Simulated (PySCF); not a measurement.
# CfH₂: quintet, from a linear start

The task is one start of a wider search on CfH₂: the quintet, from a linear start. It is relaxed, tested by its Hessian and followed downhill if it is a saddle.

Program: PySCF 2.14.0. Level of theory: PBE0, basis Cf Stuttgart RSC 1997 with ECP60, H def2-TZVP, scalar-relativistic core potentials, no spin–orbit coupling, density fitting. These are calculated values, not measurements.

## 1. The starting structure

3 atoms, charge 0, spin multiplicity 5.

Bond lengths: Cf1–H2 2.000 Å, Cf1–H3 2.000 Å. Angles: H2–Cf1–H3 180.0°.

```xyz
3
charge 0 multiplicity 5
Cf    0.0000    0.0000    0.0000
H     0.0000    0.0000    2.0000
H     0.0000    0.0000   -2.0000
```

## 2. Relaxation: linear start, quintet

One driver script runs all steps and calls PySCF; scf.py shows how it sets up the SCF of each step. The optimiser is the driver's own. Before each start the driver seeks the lowest SCF state from one or more starting densities and follows internal instabilities, so scf.py alone need not reach the same state.

The program finds D∞h symmetry in the start, which this walk keeps.

scf.py reads:

```python
from pyscf import gto, scf, dft
mol = gto.M(atom='''
Cf     0.000000     0.000000     0.000000
H      0.000000     0.000000     2.000000
H      0.000000     0.000000    -2.000000''',
    basis={'Cf': 'Stuttgart RSC 1997', 'H': 'def2-TZVP'},
    ecp={'Cf': 'Stuttgart RSC 1997'},
    charge=0, spin=4)
mf = dft.UKS(mol, xc='PBE0')
mf.grids.atom_grid = (50, 194)
aux = {'Cf': 'AutoAux', 'H': 'def2-universal-JKFIT'}  # AutoAux: made from the orbital basis
mf = mf.density_fit(auxbasis=aux)
mf.kernel()
```

Energy and gradient, step by step:

```csv
step,energy (Eh),change (kJ/mol),largest symmetric gradient (Eh/bohr)
0,-734.103010,0.00,0.02667
1,-734.109083,-15.94,0.01293
2,-734.111252,-21.64,0.00287
3,-734.111381,-21.98,0.00037
4,-734.111383,-21.98,0.00001
```

The walk ran for 10 s (4 threads, shared host).

Geometry (Å) and forces (eV/Å) at some steps:

```
step 0
Cf   0.000   0.000   0.000   0.000   0.000   0.000
H    0.000   0.000   2.000   0.000   0.000   1.372
H    0.000   0.000  -2.000   0.000   0.000  -1.371
step 1
Cf   0.000   0.000   0.000   0.000   0.000   0.000
H    0.000   0.000   2.082   0.000   0.000   0.665
H    0.000   0.000  -2.082   0.000   0.000  -0.665
step 2
Cf   0.000   0.000   0.000   0.000   0.000   0.000
H    0.000   0.000   2.156   0.000   0.000   0.148
H    0.000   0.000  -2.156   0.000   0.000  -0.148
step 3
Cf   0.000   0.000   0.000   0.000   0.000   0.000
H    0.000   0.000   2.178   0.000   0.000   0.019
H    0.000   0.000  -2.178   0.000   0.000  -0.019
step 4
Cf   0.000   0.000   0.000   0.000   0.000   0.000
H    0.000   0.000   2.181   0.000   0.000   0.001
H    0.000   0.000  -2.181   0.000   0.000  -0.001
```

After 4 steps and 22.0 kJ/mol it ends at D∞h: Cf–H 2.181 Å (×2); H–Cf–H 180.0°.

## 3. Is it a minimum? Harmonic modes

On the finer grid the gradient is checked again; gradients at displacements of ±0.01 bohr then give force constants and infrared intensities.

Edit scf.py of step 2 so:

```diff
@@ -3,3 +3,3 @@
-Cf     0.000000     0.000000     0.000000
-H      0.000000     0.000000     2.000000
-H      0.000000     0.000000    -2.000000''',
+Cf    -0.000000     0.000000     0.000000
+H     -0.000000     0.000000     2.180681
+H      0.000000     0.000000    -2.180681''',
@@ -10 +10 @@
-mf.grids.atom_grid = (50, 194)
+mf.grids.atom_grid = (75, 302)
```

This SCF starts from the last density.

SCF at the final geometry:

```text
init E= -734.111355408973
[... the frontier-level lines of each cycle are left out ...]
cycle= 1 E= -734.111355412623  delta_E= -3.65e-09  |g|= 2.15e-05  |ddm|= 8.92e-05
cycle= 2 E= -734.11135541637  delta_E= -3.75e-09  |g|= 2.29e-05  |ddm|= 9.22e-05
cycle= 3 E= -734.111355417356  delta_E= -9.86e-10  |g|= 2.17e-05  |ddm|= 2.58e-05
cycle= 4 E= -734.111355390571  delta_E= 2.68e-08  |g|= 2.03e-05  |ddm|= 0.000682
cycle= 5 E= -734.111355380121  delta_E= 1.04e-08  |g|= 1.94e-05  |ddm|= 0.000306
cycle= 6 E= -734.111355387308  delta_E= -7.19e-09  |g|= 1.87e-05  |ddm|= 0.000251
cycle= 7 E= -734.111355392418  delta_E= -5.11e-09  |g|= 1.86e-05  |ddm|= 0.000146
cycle= 8 E= -734.11135540429  delta_E= -1.19e-08  |g|= 1.84e-05  |ddm|= 0.000335
cycle= 9 E= -734.111355416187  delta_E= -1.19e-08  |g|= 1.83e-05  |ddm|= 0.000338
cycle= 10 E= -734.111355423247  delta_E= -7.06e-09  |g|= 1.82e-05  |ddm|= 0.000201
cycle= 11 E= -734.111355449152  delta_E= -2.59e-08  |g|= 1.81e-05  |ddm|= 0.000737
cycle= 12 E= -734.11135546896  delta_E= -1.98e-08  |g|= 1.8e-05  |ddm|= 0.000566
cycle= 13 E= -734.111355475776  delta_E= -6.82e-09  |g|= 1.8e-05  |ddm|= 0.000195
cycle= 14 E= -734.111355475467  delta_E= 3.1e-10  |g|= 1.8e-05  |ddm|= 1.86e-05
cycle= 15 E= -734.111355479686  delta_E= -4.22e-09  |g|= 1.8e-05  |ddm|= 0.000131
cycle= 16 E= -734.11135548557  delta_E= -5.88e-09  |g|= 1.8e-05  |ddm|= 0.000176
cycle= 17 E= -734.111355488836  delta_E= -3.27e-09  |g|= 1.8e-05  |ddm|= 9.53e-05
cycle= 18 E= -734.111355490421  delta_E= -1.59e-09  |g|= 1.8e-05  |ddm|= 4.59e-05
cycle= 19 E= -734.111355491261  delta_E= -8.4e-10  |g|= 1.8e-05  |ddm|= 2.43e-05
cycle= 20 E= -734.111355491334  delta_E= -7.29e-11  |g|= 1.8e-05  |ddm|= 2.4e-06
cycle= 21 E= -734.111355489596  delta_E= 1.74e-09  |g|= 1.8e-05  |ddm|= 5.12e-05
cycle= 22 E= -734.111355494075  delta_E= -4.48e-09  |g|= 1.79e-05  |ddm|= 0.000133
cycle= 23 E= -734.111355515147  delta_E= -2.11e-08  |g|= 1.79e-05  |ddm|= 0.000623
cycle= 24 E= -734.111355524045  delta_E= -8.9e-09  |g|= 1.79e-05  |ddm|= 0.000261
cycle= 25 E= -734.111355522645  delta_E= 1.4e-09  |g|= 1.79e-05  |ddm|= 4.1e-05
cycle= 26 E= -734.111355523083  delta_E= -4.38e-10  |g|= 1.79e-05  |ddm|= 3.58e-05
cycle= 27 E= -734.111355537027  delta_E= -1.39e-08  |g|= 1.78e-05  |ddm|= 0.000424
cycle= 28 E= -734.111355550732  delta_E= -1.37e-08  |g|= 1.78e-05  |ddm|= 0.00042
cycle= 29 E= -734.111355563698  delta_E= -1.3e-08  |g|= 1.78e-05  |ddm|= 0.000389
cycle= 30 E= -734.111355565734  delta_E= -2.04e-09  |g|= 1.78e-05  |ddm|= 6.13e-05
cycle= 31 E= -734.111355565419  delta_E= 3.15e-10  |g|= 1.78e-05  |ddm|= 9.89e-06
cycle= 32 E= -734.111355561279  delta_E= 4.14e-09  |g|= 1.78e-05  |ddm|= 0.000125
cycle= 33 E= -734.111355560572  delta_E= 7.07e-10  |g|= 1.78e-05  |ddm|= 2.22e-05
cycle= 34 E= -734.111355561517  delta_E= -9.45e-10  |g|= 1.77e-05  |ddm|= 2.9e-05
cycle= 35 E= -734.111355562929  delta_E= -1.41e-09  |g|= 1.78e-05  |ddm|= 4.13e-05
cycle= 36 E= -734.111355563904  delta_E= -9.75e-10  |g|= 1.77e-05  |ddm|= 3.55e-05
cycle= 37 E= -734.111355580707  delta_E= -1.68e-08  |g|= 1.76e-05  |ddm|= 0.000527
cycle= 38 E= -734.111355615836  delta_E= -3.51e-08  |g|= 1.75e-05  |ddm|= 0.00111
cycle= 39 E= -734.111355647436  delta_E= -3.16e-08  |g|= 1.73e-05  |ddm|= 0.00102
cycle= 40 E= -734.111355702299  delta_E= -5.49e-08  |g|= 1.74e-05  |ddm|= 0.0018
cycle= 41 E= -734.111355754711  delta_E= -5.24e-08  |g|= 1.71e-05  |ddm|= 0.00182
cycle= 42 E= -734.11135580037  delta_E= -4.57e-08  |g|= 1.69e-05  |ddm|= 0.00167
cycle= 43 E= -734.11135585992  delta_E= -5.95e-08  |g|= 1.63e-05  |ddm|= 0.00226
cycle= 44 E= -734.111355939584  delta_E= -7.97e-08  |g|= 1.5e-05  |ddm|= 0.00323
cycle= 45 E= -734.111356007535  delta_E= -6.8e-08  |g|= 1.45e-05  |ddm|= 0.00293
cycle= 46 E= -734.111356026398  delta_E= -1.89e-08  |g|= 1.4e-05  |ddm|= 0.000841
cycle= 47 E= -734.111356080034  delta_E= -5.36e-08  |g|= 1.35e-05  |ddm|= 0.00248
cycle= 48 E= -734.111356160634  delta_E= -8.06e-08  |g|= 1.21e-05  |ddm|= 0.00399
cycle= 49 E= -734.111356200694  delta_E= -4.01e-08  |g|= 1.2e-05  |ddm|= 0.00218
cycle= 50 E= -734.111356217116  delta_E= -1.64e-08  |g|= 1.17e-05  |ddm|= 0.000915
cycle= 51 E= -734.111356238648  delta_E= -2.15e-08  |g|= 1.16e-05  |ddm|= 0.00129
cycle= 52 E= -734.111356257317  delta_E= -1.87e-08  |g|= 1.13e-05  |ddm|= 0.00111
cycle= 53 E= -734.111356269592  delta_E= -1.23e-08  |g|= 1.12e-05  |ddm|= 0.000743
cycle= 54 E= -734.111356300101  delta_E= -3.05e-08  |g|= 1.11e-05  |ddm|= 0.00173
cycle= 55 E= -734.111356331401  delta_E= -3.13e-08  |g|= 1.12e-05  |ddm|= 0.00176
cycle= 56 E= -734.111356327775  delta_E= 3.63e-09  |g|= 1.01e-05  |ddm|= 0.000483
cycle= 57 E= -734.111356335749  delta_E= -7.97e-09  |g|= 1e-05  |ddm|= 0.000467
cycle= 58 E= -734.111356342833  delta_E= -7.08e-09  |g|= 1.01e-05  |ddm|= 0.000474
cycle= 59 E= -734.111356347894  delta_E= -5.06e-09  |g|= 1.01e-05  |ddm|= 0.000352
cycle= 60 E= -734.111356342358  delta_E= 5.54e-09  |g|= 1.01e-05  |ddm|= 0.000417
SCF not converged.
init E= -734.111355408973
cycle= 1 E= -734.111355410554  delta_E= -1.58e-09  |g|= 2.09e-05  |ddm|= 3.98e-05
cycle= 2 E= -734.111355412143  delta_E= -1.59e-09  |g|= 2.13e-05  |ddm|= 4.22e-05
cycle= 3 E= -734.111355413296  delta_E= -1.15e-09  |g|= 2.09e-05  |ddm|= 2.97e-05
cycle= 4 E= -734.111355406119  delta_E= 7.18e-09  |g|= 2.47e-05  |ddm|= 0.000176
cycle= 5 E= -734.111355402036  delta_E= 4.08e-09  |g|= 2.34e-05  |ddm|= 0.000102
cycle= 6 E= -734.111355397723  delta_E= 4.31e-09  |g|= 2.31e-05  |ddm|= 0.000111
cycle= 7 E= -734.111355394917  delta_E= 2.81e-09  |g|= 2.19e-05  |ddm|= 7.79e-05
cycle= 8 E= -734.111355391407  delta_E= 3.51e-09  |g|= 2.19e-05  |ddm|= 0.000113
cycle= 9 E= -734.111355389258  delta_E= 2.15e-09  |g|= 2.08e-05  |ddm|= 7.1e-05
cycle= 10 E= -734.111355387276  delta_E= 1.98e-09  |g|= 2.09e-05  |ddm|= 0.000112
cycle= 11 E= -734.111355387902  delta_E= -6.27e-10  |g|= 1.94e-05  |ddm|= 7.82e-05
cycle= 12 E= -734.111355389444  delta_E= -1.54e-09  |g|= 1.86e-05  |ddm|= 6.86e-05
cycle= 13 E= -734.111355391708  delta_E= -2.26e-09  |g|= 1.82e-05  |ddm|= 7.3e-05
cycle= 14 E= -734.111355393889  delta_E= -2.18e-09  |g|= 1.8e-05  |ddm|= 6.45e-05
cycle= 15 E= -734.111355398227  delta_E= -4.34e-09  |g|= 1.83e-05  |ddm|= 0.000125
cycle= 16 E= -734.111355400371  delta_E= -2.14e-09  |g|= 1.79e-05  |ddm|= 6.05e-05
cycle= 17 E= -734.111355410451  delta_E= -1.01e-08  |g|= 2.18e-05  |ddm|= 0.00029
cycle= 18 E= -734.111355418269  delta_E= -7.82e-09  |g|= 2.09e-05  |ddm|= 0.000219
cycle= 19 E= -734.111355422382  delta_E= -4.11e-09  |g|= 1.84e-05  |ddm|= 0.000112
cycle= 20 E= -734.111355434486  delta_E= -1.21e-08  |g|= 2.42e-05  |ddm|= 0.000351
cycle= 21 E= -734.111355444969  delta_E= -1.05e-08  |g|= 2.36e-05  |ddm|= 0.000297
cycle= 22 E= -734.111355449883  delta_E= -4.91e-09  |g|= 1.9e-05  |ddm|= 0.000133
cycle= 23 E= -734.111355452387  delta_E= -2.5e-09  |g|= 1.78e-05  |ddm|= 6.87e-05
cycle= 24 E= -734.111355456055  delta_E= -3.67e-09  |g|= 1.79e-05  |ddm|= 0.000104
cycle= 25 E= -734.111355458246  delta_E= -2.19e-09  |g|= 1.77e-05  |ddm|= 6.13e-05
cycle= 26 E= -734.111355459505  delta_E= -1.26e-09  |g|= 1.77e-05  |ddm|= 3.58e-05
cycle= 27 E= -734.111355460643  delta_E= -1.14e-09  |g|= 1.77e-05  |ddm|= 3.26e-05
cycle= 28 E= -734.111355461411  delta_E= -7.68e-10  |g|= 1.78e-05  |ddm|= 2.17e-05
cycle= 29 E= -734.111355461334  delta_E= 7.7e-11  |g|= 1.8e-05  |ddm|= 4.12e-06
cycle= 30 E= -734.111355459638  delta_E= 1.7e-09  |g|= 1.87e-05  |ddm|= 4.87e-05
cycle= 31 E= -734.111355457715  delta_E= 1.92e-09  |g|= 1.9e-05  |ddm|= 5.48e-05
cycle= 32 E= -734.111355457288  delta_E= 4.27e-10  |g|= 1.84e-05  |ddm|= 1.33e-05
cycle= 33 E= -734.111355457231  delta_E= 5.68e-11  |g|= 1.81e-05  |ddm|= 2.23e-06
cycle= 34 E= -734.111355457829  delta_E= -5.97e-10  |g|= 1.79e-05  |ddm|= 1.75e-05
cycle= 35 E= -734.111355457861  delta_E= -3.19e-11  |g|= 1.8e-05  |ddm|= 5.08e-06
cycle= 36 E= -734.111355458938  delta_E= -1.08e-09  |g|= 1.78e-05  |ddm|= 3.08e-05
cycle= 37 E= -734.11135545678  delta_E= 2.16e-09  |g|= 1.89e-05  |ddm|= 6.18e-05
cycle= 38 E= -734.111355458836  delta_E= -2.06e-09  |g|= 1.77e-05  |ddm|= 5.92e-05
cycle= 39 E= -734.111355460265  delta_E= -1.43e-09  |g|= 1.77e-05  |ddm|= 4.38e-05
cycle= 40 E= -734.111355460332  delta_E= -6.74e-11  |g|= 1.8e-05  |ddm|= 1.85e-05
cycle= 41 E= -734.111355462601  delta_E= -2.27e-09  |g|= 1.77e-05  |ddm|= 7.28e-05
cycle= 42 E= -734.111355465242  delta_E= -2.64e-09  |g|= 1.77e-05  |ddm|= 7.97e-05
cycle= 43 E= -734.111355469237  delta_E= -4e-09  |g|= 1.81e-05  |ddm|= 0.000124
cycle= 44 E= -734.111355472331  delta_E= -3.09e-09  |g|= 1.78e-05  |ddm|= 9.46e-05
cycle= 45 E= -734.111355475728  delta_E= -3.4e-09  |g|= 1.78e-05  |ddm|= 0.000103
cycle= 46 E= -734.111355478566  delta_E= -2.84e-09  |g|= 1.76e-05  |ddm|= 8.21e-05
cycle= 47 E= -734.111355481855  delta_E= -3.29e-09  |g|= 1.76e-05  |ddm|= 9.63e-05
cycle= 48 E= -734.111355484145  delta_E= -2.29e-09  |g|= 1.74e-05  |ddm|= 6.57e-05
cycle= 49 E= -734.111355486485  delta_E= -2.34e-09  |g|= 1.74e-05  |ddm|= 6.75e-05
cycle= 50 E= -734.111355487836  delta_E= -1.35e-09  |g|= 1.75e-05  |ddm|= 3.87e-05
cycle= 51 E= -734.111355488358  delta_E= -5.22e-10  |g|= 1.76e-05  |ddm|= 1.48e-05
cycle= 52 E= -734.111355488934  delta_E= -5.76e-10  |g|= 1.76e-05  |ddm|= 1.67e-05
cycle= 53 E= -734.111355488414  delta_E= 5.2e-10  |g|= 1.8e-05  |ddm|= 1.63e-05
cycle= 54 E= -734.111355487826  delta_E= 5.88e-10  |g|= 1.81e-05  |ddm|= 1.78e-05
cycle= 55 E= -734.111355486573  delta_E= 1.25e-09  |g|= 1.84e-05  |ddm|= 3.71e-05
cycle= 56 E= -734.111355485428  delta_E= 1.14e-09  |g|= 1.84e-05  |ddm|= 3.4e-05
cycle= 57 E= -734.111355485289  delta_E= 1.4e-10  |g|= 1.8e-05  |ddm|= 4.8e-06
cycle= 58 E= -734.11135548593  delta_E= -6.41e-10  |g|= 1.77e-05  |ddm|= 2.08e-05
cycle= 59 E= -734.111355485545  delta_E= 3.85e-10  |g|= 1.79e-05  |ddm|= 1.25e-05
cycle= 60 E= -734.111355485723  delta_E= -1.77e-10  |g|= 1.78e-05  |ddm|= 5.58e-06
cycle= 61 E= -734.111355487294  delta_E= -1.57e-09  |g|= 1.75e-05  |ddm|= 4.6e-05
cycle= 62 E= -734.111355488703  delta_E= -1.41e-09  |g|= 1.75e-05  |ddm|= 4.14e-05
cycle= 63 E= -734.111355490082  delta_E= -1.38e-09  |g|= 1.75e-05  |ddm|= 4.08e-05
cycle= 64 E= -734.111355490822  delta_E= -7.4e-10  |g|= 1.76e-05  |ddm|= 2.38e-05
cycle= 65 E= -734.11135548985  delta_E= 9.72e-10  |g|= 1.82e-05  |ddm|= 3.5e-05
cycle= 66 E= -734.111355488722  delta_E= 1.13e-09  |g|= 1.84e-05  |ddm|= 3.49e-05
cycle= 67 E= -734.111355488606  delta_E= 1.16e-10  |g|= 1.8e-05  |ddm|= 1.84e-05
cycle= 68 E= -734.11135548819  delta_E= 4.16e-10  |g|= 1.81e-05  |ddm|= 1.25e-05
cycle= 69 E= -734.111355487119  delta_E= 1.07e-09  |g|= 1.83e-05  |ddm|= 3.07e-05
cycle= 70 E= -734.111355483829  delta_E= 3.29e-09  |g|= 1.96e-05  |ddm|= 9.53e-05
cycle= 71 E= -734.111355481453  delta_E= 2.38e-09  |g|= 1.92e-05  |ddm|= 6.88e-05
cycle= 72 E= -734.111355478955  delta_E= 2.5e-09  |g|= 1.93e-05  |ddm|= 7.32e-05
cycle= 73 E= -734.111355479245  delta_E= -2.9e-10  |g|= 1.79e-05  |ddm|= 3.93e-05
cycle= 74 E= -734.111355478841  delta_E= 4.04e-10  |g|= 1.79e-05  |ddm|= 2.06e-05
cycle= 75 E= -734.111355478653  delta_E= 1.89e-10  |g|= 1.78e-05  |ddm|= 2.29e-05
cycle= 76 E= -734.111355479933  delta_E= -1.28e-09  |g|= 1.74e-05  |ddm|= 4.53e-05
cycle= 77 E= -734.111355483859  delta_E= -3.93e-09  |g|= 1.75e-05  |ddm|= 0.000118
cycle= 78 E= -734.111355485712  delta_E= -1.85e-09  |g|= 1.71e-05  |ddm|= 5.34e-05
cycle= 79 E= -734.11135549142  delta_E= -5.71e-09  |g|= 1.82e-05  |ddm|= 0.000171
cycle= 80 E= -734.111355491335  delta_E= 8.53e-11  |g|= 1.72e-05  |ddm|= 1.21e-05
SCF not converged.
macro= 0  E= -734.111356522575  delta_E= -1.03124e-06  |g|= 1.72366e-05  1 KF 29 JK
macro= 1  E= -734.111356528853  delta_E= -6.27847e-09  |g|= 5.05219e-06  2 KF 8 JK
macro= 2  E= -734.111356528853  delta_E= 1.13687e-13  |g|= 3.02539e-06  1 KF 2 JK
macro X = 3  E=-734.111356528853  |g|= 3.02539e-06  total 5 KF 43 JK
converged SCF energy = -734.111356528853  <S^2> = 6.00429  2S+1 = 5.0017157
```

The whole step took 40 s.

Geometry: D∞h; Cf–H 2.181 Å (×2); H–Cf–H 180.0°.

Harmonic modes (main isotopes):

```json
{"ω (cm⁻¹)": "504i", "IR (km/mol)": "879"}
{"ω (cm⁻¹)": "503i", "IR (km/mol)": "876"}
{"ω (cm⁻¹)": "1077", "IR (km/mol)": "1144"}
{"ω (cm⁻¹)": "1256", "IR (km/mol)": "0.0"}
```

With 2 modes imaginary (up to 504i cm⁻¹) this point is a saddle.

The SCF density has lower symmetry than the nuclear frame, so the modes carry no labels; pairs that should be degenerate can split.

Constants and moments:

```yaml
Dipole_moment: 0.00 D
Highest_occupied_level: -4.61 eV
Lowest_empty_level: -2.10 eV
Rotational_constants: 1.759 cm⁻¹
Zero-point_energy_real_modes: 14.0 kJ/mol
Principal_polarisabilities: 36.3, 36.3, 87.9 bohr³
Principal_traceless_quadrupole_moments_about_the_centre_of_mass: -30.99, 15.49, 15.50 D Å
Spin_squared_⟨S²⟩: 6.004
```

Populations by atom (charges in e):

```json
{"atom": "Cf1", "Mulliken": "0.91", "Löwdin": "0.89", "polar tensor": "1.40", "spin (Mulliken)": "4.00", "Mayer order to Cf1": "–"}
{"atom": "H2,3", "Mulliken": "-0.46", "Löwdin": "-0.45", "polar tensor": "-0.70", "spin (Mulliken)": "0.00", "Mayer order to Cf1": "0.66"}
```

Outer orbital energies (eV). α occupied: -7.41, -7.40, -7.19, -6.99, -6.96, -6.32, -6.32, -4.81; empty: -2.10, -0.39, -0.39, -0.10. β occupied: -23.44, -23.44, -22.83, -6.92, -5.24, -5.13, -4.61, -4.61; empty: -1.90, -0.02, -0.02, 0.04.

Mulliken populations on Cf1 (outside its core potential): s 4.68, p 12.14, d 10.23, f 10.04.

## 4. Downhill along the imaginary mode

The start is the last point, displaced along its most imaginary mode.

The program finds C2v symmetry in the start, which this walk keeps. Threshold on the gradient: 0.0003 Eh/bohr, with a further test on the energy change.

Edit scf.py of step 3 so:

```diff
@@ -3,3 +3,3 @@
-Cf    -0.000000     0.000000     0.000000
-H     -0.000000     0.000000     2.180681
-H      0.000000     0.000000    -2.180681''',
+Cf     0.000681     0.000681    -0.000000
+H     -0.084853    -0.084853     2.180681
+H     -0.084853    -0.084853    -2.180681''',
@@ -10 +10 @@
-mf.grids.atom_grid = (75, 302)
+mf.grids.atom_grid = (50, 194)
```

The optimiser's trace:

```csv
step,energy (Eh),change (kJ/mol),largest symmetric gradient (Eh/bohr)
0,-734.111885,0.00,0.00302
1,-734.113588,-4.47,0.00565
2,-734.118032,-16.14,0.00788
3,-734.122846,-28.78,0.01369
4,-734.128129,-42.65,0.01648
5,-734.133752,-57.41,0.01111
6,-734.137498,-67.25,0.00333
7,-734.137574,-67.45,0.00304
8,-734.137751,-67.91,0.00009
9,-734.137751,-67.91,0.00000
```

The walk took 23 s.

It settles in C2v symmetry, 67.9 kJ/mol below the start, after 9 steps: Cf–H 2.021 Å (×2); H–Cf–H 106.8°.

## 5. Is it a minimum? Harmonic modes

The same treatment as at the point before.

Edit scf.py of step 4 so:

```diff
@@ -3,3 +3,3 @@
-Cf     0.000681     0.000681    -0.000000
-H     -0.084853    -0.084853     2.180681
-H     -0.084853    -0.084853    -2.180681''',
+Cf     0.006785     0.006785     0.000000
+H     -0.845115    -0.845115     1.622686
+H     -0.845115    -0.845115    -1.622686''',
@@ -10 +10 @@
-mf.grids.atom_grid = (50, 194)
+mf.grids.atom_grid = (75, 302)
```

Log of the central SCF (cycles and frontier levels):

```text
init E= -734.137678991171
[... the frontier-level lines of each cycle are left out ...]
cycle= 1 E= -734.137678991318  delta_E= -1.47e-10  |g|= 3.84e-05  |ddm|= 7.82e-05
cycle= 2 E= -734.137678990197  delta_E= 1.12e-09  |g|= 0.000109  |ddm|= 0.00021
cycle= 3 E= -734.137678991923  delta_E= -1.73e-09  |g|= 6.24e-06  |ddm|= 0.000159
cycle= 4 E= -734.137678991924  delta_E= -1.14e-12  |g|= 6.24e-06  |ddm|= 2.07e-07
Extra cycle  E= -734.13767899226  delta_E= -3.36e-10  |g|= 6.44e-06  |ddm|= 2.96e-05
converged SCF energy = -734.13767899226  <S^2> = 6.0796409  2S+1 = 5.0317555
```

The whole step took 25 s.

Geometry: C2v; Cf–H 2.021 Å (×2); H–Cf–H 106.8°.

Harmonic modes (main isotopes):

```json
{"symmetry": "a1", "ω (cm⁻¹)": "559", "IR (km/mol)": "64.4", "type": "bend"}
{"symmetry": "a1", "ω (cm⁻¹)": "1314", "IR (km/mol)": "482", "type": "stretch"}
{"symmetry": "b2", "ω (cm⁻¹)": "1336", "IR (km/mol)": "668", "type": "stretch"}
```

Every mode is real; the point is a minimum.

Properties at this point:

| Property | Result |
| --- | --- |
| Dipole moment | 5.38 D |
| Highest occupied level | -4.21 eV |
| Lowest empty level | -1.52 eV |
| Rotational constants | 5.808, 3.176, 2.053 cm⁻¹ |
| Zero-point energy | 19.2 kJ/mol |
| Principal polarisabilities | 29.6, 59.4, 74.9 bohr³ |
| Principal traceless quadrupole moments about the centre of mass | -11.12, -0.27, 11.39 D Å |
| Entropy at 298.15 K and 1 bar (electronic part: spin only) | 256.5 J/(mol K) |
| Heat capacity Cp at 298.15 K | 39.1 J/(mol K) |
| Enthalpy at 298.15 K above 0 K | 10.45 kJ/mol |
| Rotational symmetry number | 2 |
| Spin squared ⟨S²⟩ | 6.080 |

Charges (e) and bond orders:

```
atom  Mulliken  Löwdin  polar tensor  spin (Mulliken)  Mayer order to Cf1
 Cf1      0.70    0.59          1.04             4.03                   –
H2,3     -0.35   -0.30         -0.52            -0.02                0.82
```

Outer orbital energies (eV). α occupied: -7.54, -7.48, -7.29, -7.22, -6.78, -6.48, -6.19, -5.78; empty: -1.52, -0.14, -0.13, -0.08. β occupied: -23.16, -23.07, -22.88, -6.91, -5.82, -5.00, -4.72, -4.21; empty: -1.28, -0.13, -0.12, -0.05.

Mulliken populations on Cf1 (outside its core potential): s 4.88, p 12.05, d 10.50, f 9.87.

## 6. All stationary points

| spin | group | bonds | imaginary modes (cm⁻¹) | ΔE (kJ/mol) | with zero-point energy |
| --- | --- | --- | --- | --- | --- |
| quintet | C2v | Cf–H 2.021 Å (×2) | none | 0.0 | 0.0 |
| quintet | D∞h (density of lower symmetry) | Cf–H 2.181 Å (×2) | 504i, 503i | 69.1 | – |

(Continued in part 2 of 2.)
